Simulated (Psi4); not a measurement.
# DSD-PBEP86/6-311+G(d,p) (density fitting for correlation) run of SiF4 (silicon tetrafluoride)

What is the vertical electron affinity of SiF4 (silicon tetrafluoride) at DSD-PBEP86/6-311+G** (density fitting for correlation)? 

The results are computed with Psi4 1.11.

1 further run of the same task is left out (set aside as unsound or not needed).

## Step 1: The system as given

SiF4 has 5 atoms, charge 0, and is taken as a singlet. SMILES: `F[Si](F)(F)F`. The coordinates come from a PBE0-D4/def2-TZVP relaxation.

Bond lengths: F1–Si2 1.562 Å, Si2–F3 1.562 Å, Si2–F4 1.562 Å, Si2–F5 1.562 Å. Angles: F1–Si2–F3 109.5°, F1–Si2–F4 109.5°, F1–Si2–F5 109.5°, F3–Si2–F4 109.5°, F3–Si2–F5 109.5°, F4–Si2–F5 109.5°.

## Step 2: A single-point energy at DSD-PBEP86/6-311+G(d,p) (density fitting for correlation)

Contents of job.dat:

```
memory 1.6 GB

molecule {
  0 1
  F      0.143200    -0.791930     1.338460
  Si     0.000000     0.000000     0.000000
  F     -1.047100     1.144420     0.181750
  F     -0.477230    -0.967810    -1.129040
  F      1.381130     0.615320    -0.391170
  units angstrom
  symmetry c1
  no_reorient
  no_com
}

set {
  basis                6-311+G**
  puream               true
  e_convergence        1e-09
  d_convergence        1e-08
  scf_type             pk
  dft_radial_points    99
  dft_spherical_points 590
  num_frozen_docc      9
}

energy("dsd-pbep86")
```

Launch:

```
$ psi4 job.dat job.out -n 1
```

job.out:

```text
Psi4 1.11 release

   => Loading Basis Set <=

    Name: 6-311+G**
    Role: ORBITAL
    Keyword: BASIS

         ---------------------------------------------------------
                                   SCF
                              RKS Reference
                        1 Threads,   1525 MiB Core
         ---------------------------------------------------------

  ==> Geometry <==

    Molecular point group: c1
    Full point group: C1

    Geometry (in Angstrom), charge = 0, multiplicity = 1:

       Center              X                  Y                   Z               Mass
    ------------   -----------------  -----------------  -----------------  -----------------
         F            0.143200000000    -0.791930000000     1.338460000000    18.998403162730
         SI           0.000000000000     0.000000000000     0.000000000000    27.976926534650
         F           -1.047100000000     1.144420000000     0.181750000000    18.998403162730
         F           -0.477230000000    -0.967810000000    -1.129040000000    18.998403162730
         F            1.381130000000     0.615320000000    -0.391170000000    18.998403162730

  Running in c1 symmetry.

  Rotational constants: A =      0.13642  B =      0.13642  C =      0.13642 [cm^-1]
  Rotational constants: A =   4089.80896  B =   4089.68736  C =   4089.67879 [MHz]
  Nuclear repulsion =  271.610939525492370

  Charge       = 0
  Multiplicity = 1
  Electrons    = 50
  Nalpha       = 25
  Nbeta        = 25

  ==> Algorithm <==

  SCF Algorithm Type is PK.
  DIIS enabled.
  MOM disabled.
  Fractional occupation disabled.
  Guess Type is SAD.
  Energy threshold   = 1.00e-09
  Density threshold  = 1.00e-08
  Integral threshold = 1.00e-12

  ==> Primary Basis <==

  Basis Set: 6-311+G**
    Blend: 6-311+G**
    Number of shells: 54
    Number of basis functions: 118
    Number of Cartesian functions: 123
    Spherical Harmonics?: true
    Max angular momentum: 2

  ==> DFT Potential <==

   => LibXC <=

    Version 7.1.2

   => Composite Functional: DSD-PBEP86 <=

    DSD-PBEP86 SCS Double Hybrid XC Functional (not dispersion corrected)

    Deriv               =              1
    GGA                 =           TRUE
    Meta                =          FALSE

    Exchange Hybrid     =           TRUE
    MP2 Hybrid          =           TRUE

   => Exchange Functionals <=

    0.2800     XC_GGA_X_PBE

   => Exact (HF) Exchange <=

    0.7200               HF

   => Correlation Functionals <=

    0.4400     XC_GGA_C_P86

   => MP2 Correlation <=

    MP2 SCS Hybrid      =           TRUE
    MP2 OS Alpha        =       0.510000
    MP2 SS Alpha        =       0.360000

   => LibXC Density Thresholds  <==

    XC_GGA_C_P86:  1.00E-15
    XC_GGA_X_PBE:  1.00E-15

   => Molecular Quadrature <=

    Radial Scheme          =       TREUTLER
    Pruning Scheme         =           NONE
    Nuclear Scheme         =       TREUTLER

    Blocking Scheme        =         OCTREE
    BS radius alpha        =              1
    Pruning alpha          =              1
    Radial Points          =             99
    Spherical Points       =            590
    Total Points           =         284007
    Total Blocks           =           2166
    Max Points             =            256
    Max Functions          =            110
    Weights Tolerance      =       1.00E-15

  ==> Integral Setup <==

  Using in-core PK algorithm.
   Calculation information:
      Number of atoms:                   5
      Number of AO shells:              54
      Number of primitives:            101
      Number of atomic orbitals:       123
      Number of basis functions:       118

      Integral cutoff                 1.00e-12
      Number of threads:                 1

  Performing in-core PK
  Using 49301462 doubles for integral storage.
  We computed 900911 shell quartets total.
  Whereas there are 1103355 unique shell quartets.

  ==> DiskJK: Disk-Based J/K Matrices <==

    J tasked:                  Yes
    K tasked:                  Yes
    wK tasked:                  No
    Memory [MiB]:             1029
    Schwarz Cutoff:          1E-12

  Cached 16.7% of DFT collocation blocks in 0.110 [GiB].

  Minimum eigenvalue in the overlap matrix is 4.6159850002E-04.
  Reciprocal condition number of the overlap matrix is 6.5744408325E-05.
    Using symmetric orthogonalization.

  ==> Pre-Iterations <==

  SCF Guess: Superposition of Atomic Densities via on-the-fly atomic UHF (no occupation information).

   -------------------------
    Irrep   Nso     Nmo
   -------------------------
     A        118     118
   -------------------------
    Total     118     118
   -------------------------

  ==> Iterations <==

                        Total Energy        Delta E     RMS |[F,P]|

   @RKS iter SAD:  -687.06342147605289   -6.87063e+02   0.00000e+00
   @RKS iter   1:  -687.78961875316122   -7.26197e-01   5.32651e-03 DIIS/ADIIS
   @RKS iter   2:  -687.82837125165713   -3.87525e-02   4.52420e-03 DIIS/ADIIS
   @RKS iter   3:  -687.90244036811191   -7.40691e-02   1.74920e-04 DIIS/ADIIS
   @RKS iter   4:  -687.90255002062941   -1.09653e-04   3.46637e-05 DIIS
   @RKS iter   5:  -687.90255818497894   -8.16435e-06   5.10651e-06 DIIS
   @RKS iter   6:  -687.90255847547758   -2.90499e-07   8.72737e-07 DIIS
   @RKS iter   7:  -687.90255847563651   -1.58934e-10   1.73106e-07 DIIS
   @RKS iter   8:  -687.90255847583660   -2.00089e-10   1.71723e-08 DIIS
   @RKS iter   9:  -687.90255847583830   -1.70530e-12   3.47084e-09 DIIS
  Energy and wave function converged.

  ==> Post-Iterations <==

   Electrons on quadrature grid:
      Ntotal   =   50.0000011360 ; deviation = 1.136e-06

    Orbital Energies [Eh]
    ---------------------

    Doubly Occupied:

       1A    -68.020232     2A    -25.784108     3A    -25.784108
       4A    -25.784108     5A    -25.784092     6A     -6.000211
       7A     -4.193623     8A     -4.193623     9A     -4.193623
      10A     -1.551353    11A     -1.513581    12A     -1.513579
      13A     -1.513578    14A     -0.793182    15A     -0.716942
      16A     -0.716940    17A     -0.716940    18A     -0.662526
      19A     -0.662523    20A     -0.646582    21A     -0.646582
      22A     -0.646582    23A     -0.610688    24A     -0.610687
      25A     -0.610687

    Virtual:

      26A      0.031139    27A      0.061230    28A      0.061230
      29A      0.061231    30A      0.186423    31A      0.188470
      32A      0.188470    33A      0.188474    34A      0.273981
      35A      0.273983    36A      0.277073    37A      0.277073
      38A      0.277075    39A      0.313776    40A      0.365199
      41A      0.365200    42A      0.365200    43A      0.369922
      44A      0.369922    45A      0.369929    46A      0.424859
      47A      0.455159    48A      0.455159    49A      0.455159
      50A      0.488460    51A      0.488468    52A      0.488468
      53A      0.733206    54A      0.733208    55A      0.742423
      56A      1.108985    57A      1.108994    58A      1.108995
      59A      1.324625    60A      1.324626    61A      1.324628
      62A      1.449676    63A      1.449681    64A      1.462076
      65A      1.462081    66A      1.462081    67A      1.480650
      68A      1.480658    69A      1.480658    70A      1.561131
      71A      1.592843    72A      1.592849    73A      1.592849
      74A      2.135558    75A      2.138537    76A      2.138538
      77A      2.138550    78A      3.962321    79A      3.962321
      80A      3.962321    81A      3.994532    82A      3.994532
      83A      3.994533    84A      3.995277    85A      3.995277
      86A      4.017975    87A      4.017976    88A      4.017976
      89A      4.124837    90A      4.124837    91A      4.124839
      92A      4.182500    93A      4.204271    94A      4.204282
      95A      4.540277    96A      4.540280    97A      4.540284
      98A      6.111009    99A      6.591956   100A      6.591962
     101A      6.688070   102A      6.688080   103A      6.688081
     104A      6.694024   105A      6.694028   106A      6.694030
     107A      6.739501   108A      6.798620   109A      6.798624
     110A      6.798625   111A     11.968467   112A     11.968468
     113A     11.968483   114A     68.031162   115A     68.031162
     116A     68.031166   117A     68.032519   118A    143.057767

    Final Occupation by Irrep:
              A
    DOCC [    25 ]
    NA   [    25 ]
    NB   [    25 ]

  @RKS Final Energy:  -687.90255847583830

   => Energetics <=

    Nuclear Repulsion Energy =            271.6109395254923697
    One-Electron Energy =               -1498.5409448768371021
    Two-Electron Energy =                 556.9227193355349073
    DFT Exchange-Correlation Energy =     -17.8952724600284618
    Empirical Dispersion Energy =           0.0000000000000000
    VV10 Nonlocal Energy =                  0.0000000000000000
    Total Energy =                       -687.9025584758383047

Computation Completed

Properties will be evaluated at   0.000000,   0.000000,   0.000000 [a0]

Properties computed using the SCF density matrix

 Multipole Moments:

 ------------------------------------------------------------------------------------
     Multipole            Electronic (a.u.)      Nuclear  (a.u.)        Total (a.u.)
 ------------------------------------------------------------------------------------

 L = 1.  Multiply by 2.5417464519 to convert [e a0] to [Debye]
 Dipole X            :         -0.0000014            0.0000000           -0.0000014
 Dipole Y            :         -0.0000036           -0.0000000           -0.0000036
 Dipole Z            :          0.0000009           -0.0000000            0.0000009
 Magnitude           :                                                    0.0000040

 ------------------------------------------------------------------------------------

	total time  =         11 seconds =       0.18 minutes

   => Loading Basis Set <=

    Name: (6-311+G** AUX)
    Role: RIFIT
    Keyword: DF_BASIS_MP2

	 --------------------------------------------------------
	                          DF-MP2
	      2nd-Order Density-Fitted Moller-Plesset Theory
	              RMP2 Wavefunction,   1 Threads

	 --------------------------------------------------------

   => Auxiliary Basis Set <=

  Basis Set: (6-311+G** AUX)
    Blend: HEAVY-AUG-CC-PVTZ-RI
    Number of shells: 149
    Number of basis functions: 571
    Number of Cartesian functions: 735
    Spherical Harmonics?: true
    Max angular momentum: 4

	 --------------------------------------------------------
	                 NBF =   118, NAUX =   571
	 --------------------------------------------------------
	   CLASS    FOCC     OCC    AOCC    AVIR     VIR    FVIR
	   PAIRS       9      25      16      93      93       0
	 --------------------------------------------------------

	-----------------------------------------------------------
	 ==================> DF-MP2 Energies <====================
	-----------------------------------------------------------
	 Reference Energy          =    -687.9025584758383047 [Eh]
	 Singles Energy            =      -0.0000000000000000 [Eh]
	 Same-Spin Energy          =      -0.2801838719704989 [Eh]
	 Opposite-Spin Energy      =      -0.7291501669503413 [Eh]
	 Correlation Energy        =      -1.0093340389208403 [Eh]
	 Total Energy              =    -688.9118925147591881 [Eh]
	-----------------------------------------------------------
	 ================> DF-SCS-MP2 Energies <==================
	-----------------------------------------------------------
	 SCS Same-Spin Scale       =       0.3600000000000000 [-]
	 SCS Opposite-Spin Scale   =       0.5100000000000000 [-]
	 SCS Same-Spin Energy      =      -0.1008661939093796 [Eh]
	 SCS Opposite-Spin Energy  =      -0.3718665851446741 [Eh]
	 SCS Correlation Energy    =      -0.9683748243305759 [Eh]
	 SCS Total Energy          =    -688.8709333001688719 [Eh]
	-----------------------------------------------------------

    DSD-PBEP86 Energy Summary
    -------------------------
    DFT Reference Energy                  =  -687.9025584758383047
    Scaled MP2 Correlation                =    -0.4727327790540536
    @Final double-hybrid DFT total energy =  -688.3752912548923177

	total time  =          0 seconds =       0.00 minutes

    Psi4 run time: 0:00:11.11
```

Wall time 12 s (1 thread of Intel Xeon 6975P-C (Granite Rapids), shared host); peak memory 0.7 GiB.

(Part 1 of 2 ends here.)
